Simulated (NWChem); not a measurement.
C5H6, triplet; SMILES of the neutral closed-shell parent C1=CCC=C1

```xyz
11

C      0.0000     0.6800     1.0614
C      0.0000     1.1667    -0.3163
C      0.0000     0.0000    -1.2788
C      0.0000    -1.1667    -0.3163
C      0.0000    -0.6800     1.0614
H      0.0000     1.3204     1.9362
H      0.0000     2.2093    -0.6121
H      0.8762     0.0000    -1.9587
H     -0.8762     0.0000    -1.9587
H      0.0000    -2.2093    -0.6121
H      0.0000    -1.3204     1.9362
```
Atoms are numbered in this order, from 1.

All runs: NWChem. Spin-unrestricted. In the optimisation the excess spin sits in a2 and b1 (C2v, its own frame). The geometry was optimised at B3LYP/6-31G* (spherical d), spin-unrestricted. This spin state was assumed; another may lie lower. No stability test was run on the SCF state. B3LYP is NWChem's, with the RPA form of VWN correlation. Total energies compare along this basis series because the functional is fixed.

| level | basis functions | energy (Ha) | highest occupied level (eV) | lowest empty minus highest occupied level, either spin (eV) | dipole (D) | <S²> | relative time |
|---|---|---|---|---|---|---|---|
| B3LYP/def2-SVP | 100 | -193.8745 | -3.62 | 0.57 | 0.02 | 2.01 | 1 |
| B3LYP/def2-SVPD | 148 | -193.8844 | -3.74 | 0.50 | 0.10 | 2.01 | 3 |
| B3LYP/def2-TZVP | 191 | -194.0864 | -3.70 | 0.51 | 0.08 | 2.01 | 3 |
| B3LYP/def2-TZVPP | 239 | -194.0888 | -3.71 | 0.50 | 0.08 | 2.01 | 5 |

The last column is a rough cost ratio, cheapest run = 1.
